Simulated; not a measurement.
# KH: response at fixed volumes

Aim: for KH, find the volume at zero pressure and see how it responds at chosen volumes.

Method: DFT LDA, scalar-relativistic, plane waves, PAW.

### Step 1. The structure to begin with

Symmetry: F-43m, No. 216, cubic system. The conventional cell has a = 5.863 Å, b = 5.863 Å, c = 5.863 Å, α = 90.00°, β = 90.00°, γ = 90.00°. K (site symmetry -43m) is surrounded by 4 H at 2.54 Å. Around H (site symmetry -43m) lie 4 K at 2.54 Å.

Coordinates:

```
CELL_PARAMETERS angstrom
0.00000 2.93167 2.93167
2.93167 0.00000 2.93167
2.93167 2.93167 0.00000
ATOMIC_POSITIONS crystal
K 0.00000 0.00000 0.00000
H 0.25000 0.25000 0.25000
```

The cell was made up by rule, so the compound may not exist in this form.

The cell is the ideal cubic zincblende prototype; whether it is the stable structure of this composition wasn't checked.

### Step 2. Coarse point 1 of the search for the rest volume

Input file input.yaml:

```yaml
crystal:
  lattice:
    - [0.0, 2.9316691969, 2.9316691969]
    - [2.9316691969, 0.0, 2.9316691969]
    - [2.9316691969, 2.9316691969, 0.0]
  atoms:
    - { symbol: K, position: [0.0, 0.0, 0.0] }
    - { symbol: H, position: [0.25, 0.25, 0.25] }
basis:
  ecutwfc: 420
kpoints:
  mp_grid: { grid: [6, 6, 6] }
hamiltonian:
  xc: lda
scf:
  occupations: { method: gaussian, width: 0.05 }
output:
  forces: true
  stress: true
  eigenvalues: true
```

Started as:

```sh
dft run input.yaml --threads 1 --pin off --max-ram 1228MiB --backend cpu --events-out ev --progress --plain --runs-dir out
```

Output, cut to the lines that bear on the results:

```text
[...]
SCF converged after 6 iterations
Free energy (F): -1512.142940 eV
[...]
E sigma→0 (E₀):  -1512.142940 eV
Fermi energy:    2.636728 eV
[...]
--- Forces (eV/Å), atoms counted from 1 ---
  atom   1  K     -0.00000000     0.00000000    -0.00000000
  atom   2  H     -0.00000000     0.00000000     0.00000000
[...]
--- Stress (GPa, compression-positive) ---
        0.905823      -0.000000       0.000000
       -0.000000       0.905823      -0.000000
        0.000000      -0.000000       0.905823
  P = ⅓ Tr σ = 0.9058 GPa (9.058 kbar)
--- Band table (eV; the first three rows and the last of 16) ---
  k-point 0: bands = ["-27.7916", "-11.3876", "-11.3876", "-11.3876", "-1.0004", "6.9459", "7.8749", "7.8749", "7.8749"]
[...]
```

Wall time 0.53 s (1 thread of Intel Xeon 6975P-C (Granite Rapids), shared host); peak memory 0.35 GiB.

### Step 3. Coarse point 2 of the search for the rest volume

input.yaml: that of step 2 with these lines changed.

```diff
@@ -2,5 +2,5 @@
   lattice:
-    - [0.0, 2.9316691969, 2.9316691969]
-    - [2.9316691969, 0.0, 2.9316691969]
-    - [2.9316691969, 2.9316691969, 0.0]
+    - [0.0, 2.9390273086, 2.9390273086]
+    - [2.9390273086, 0.0, 2.9390273086]
+    - [2.9390273086, 2.9390273086, 0.0]
   atoms:
```

Started as:

```sh
dft run input.yaml --threads 1 --pin off --max-ram 1228MiB --backend cpu --events-out ev --progress --plain --runs-dir out
```

Output, cut to the lines that bear on the results:

```text
[...]
SCF converged after 6 iterations
Free energy (F): -1512.144960 eV
[...]
E sigma→0 (E₀):  -1512.144960 eV
Fermi energy:    2.597901 eV
[...]
--- Forces (eV/Å), atoms counted from 1 ---
  atom   1  K     -0.00000000     0.00000000    -0.00000000
  atom   2  H     -0.00000000     0.00000000     0.00000000
[...]
--- Stress (GPa, compression-positive) ---
        0.791109      -0.000000       0.000000
        0.000000       0.791109      -0.000000
        0.000000      -0.000000       0.791109
  P = ⅓ Tr σ = 0.7911 GPa (7.911 kbar)
--- Band table (eV; the first three rows and the last of 16) ---
  k-point 0: bands = ["-27.8405", "-11.4386", "-11.4386", "-11.4386", "-1.0286", "6.8817", "7.8258", "7.8258", "7.8258"]
[...]
```

It took 0.49 s on 1 thread of Intel Xeon 6975P-C (Granite Rapids), shared host; peak memory 0.36 GiB.

### Step 4. Coarse point 3 of the search for the rest volume

input.yaml: that of step 3 with these lines changed.

```diff
@@ -2,5 +2,5 @@
   lattice:
-    - [0.0, 2.9390273086, 2.9390273086]
-    - [2.9390273086, 0.0, 2.9390273086]
-    - [2.9390273086, 2.9390273086, 0.0]
+    - [0.0, 2.9986179482, 2.9986179482]
+    - [2.9986179482, 0.0, 2.9986179482]
+    - [2.9986179482, 2.9986179482, 0.0]
   atoms:
```

Started as:

```sh
dft run input.yaml --threads 1 --pin off --max-ram 1228MiB --backend cpu --events-out ev --progress --plain --runs-dir out
```

Output, cut to the lines that bear on the results:

```text
[...]
SCF converged after 6 iterations
Free energy (F): -1512.152141 eV
[...]
E sigma→0 (E₀):  -1512.152141 eV
Fermi energy:    2.266075 eV
[...]
--- Forces (eV/Å), atoms counted from 1 ---
  atom   1  K     -0.00000000     0.00000000     0.00000000
  atom   2  H     -0.00000000     0.00000000    -0.00000000
[...]
--- Stress (GPa, compression-positive) ---
       -0.024518       0.000000       0.000000
       -0.000000      -0.024518      -0.000000
        0.000000      -0.000000      -0.024518
  P = ⅓ Tr σ = -0.0245 GPa (-0.245 kbar)
--- Band table (eV; the first three rows and the last of 16) ---
  k-point 0: bands = ["-28.2248", "-11.8371", "-11.8371", "-11.8371", "-1.2420", "6.3831", "7.4431", "7.4431", "7.4431"]
[...]
```

It took 0.53 s on 1 thread of Intel Xeon 6975P-C (Granite Rapids), shared host; peak memory 0.36 GiB.

Symmetry fixes shape and atoms, so only the volume is sought, on a coarse mesh:

```
try  volume (Å³/atom)  pressure (GPa)
  1            25.197            0.91
  2            25.387            0.79
  3            26.963           -0.02
```

### Step 5. Single point at 1.000 V0

Input file input.yaml:

```yaml
crystal:
  lattice:
    - [0.0, 2.9986, 2.9986]
    - [2.9986, 0.0, 2.9986]
    - [2.9986, 2.9986, 0.0]
  atoms:
    - { symbol: K, position: [0.0, 0.0, 0.0] }
    - { symbol: H, position: [0.25, 0.25, 0.25] }
basis:
  ecutwfc: 420
kpoints:
  mp_grid: { grid: [8, 8, 8] }
hamiltonian:
  xc: lda
scf:
  occupations: { method: gaussian, width: 0.02 }
output:
  forces: true
  stress: true
  eigenvalues: true
```

Started as:

```sh
dft run input.yaml --threads 1 --pin off --max-ram 1228MiB --backend cpu --events-out ev --progress --plain --runs-dir out
```

Output, cut to the lines that bear on the results:

```text
Warning: RAYON_NUM_THREADS=1 ignored (pool sized by the plan → 1); use --threads N
[...]
Pseudopotentials: kind: paw
Pseudopotential: K, paw, valence charge 9, recommended cutoff 420 eV (normal), K.paw
Pseudopotential: H, paw, valence charge 1, recommended cutoff 420 eV (normal), H.paw
Functional definition: SPW92
[...]
Crystal: 2 atoms, lattice volume = 53.924 Å³
Basis set: ecut = 420 eV, 1067 PW (Γ)
Bands: 9, of which v1, the nominal top of the filled ones, is band 5 counted from 1 (4 counted from 0)
Symmetry: 24 space group operations
Space group: F-43m (ITA 216), of the structure as read, at distance tolerance 3.8e-5 Å
k-points: 29 of 512 (time reversal used)
[...]
SCF iter   1: F=—  HF=-1512.161950 eV  |F-HF|=—  |Δ(HF+E_count)|=         —  Δρ=7.71e-3  dr2=2.80e-2  ethr=1.77e-3  ⟨swp⟩=5.5  Hψ=1967  notcnv=0
[...]
SCF iter   6: F=-1512.152139 eV  HF=-1512.152139 eV  |F-HF|=6.00e-10  |Δ(HF+E_count)|=   2.00e-8  Δρ=1.38e-6  dr2=8.78e-10  ethr=3.14e-10  ⟨swp⟩=2.0  Hψ=808  notcnv=0
[...]
SCF converged after 6 iterations
Free energy (F): -1512.152139 eV
[...]
E sigma→0 (E₀):  -1512.152139 eV
Fermi energy:    2.266257 eV
[...]
--- Forces (eV/Å), atoms counted from 1 ---
  atom   1  K     -0.00000000     0.00000000     0.00000000
  atom   2  H     -0.00000000     0.00000000     0.00000000
[...]
--- Stress (GPa, compression-positive) ---
       -0.024128      -0.000000       0.000000
        0.000000      -0.024128      -0.000000
        0.000000      -0.000000      -0.024128
  P = ⅓ Tr σ = -0.0241 GPa (-0.241 kbar)
--- Band table (eV; the first three rows and the last of 29) ---
  k-point 0: bands = ["-28.2247", "-11.8369", "-11.8369", "-11.8369", "-1.2420", "6.3832", "7.4433", "7.4433", "7.4433"]
[...]
```

Run time: 0.72 s. Hardware: 1 thread of Intel Xeon 6975P-C (Granite Rapids), shared host; peak memory 0.38 GiB.

[end of part 1 of 2]
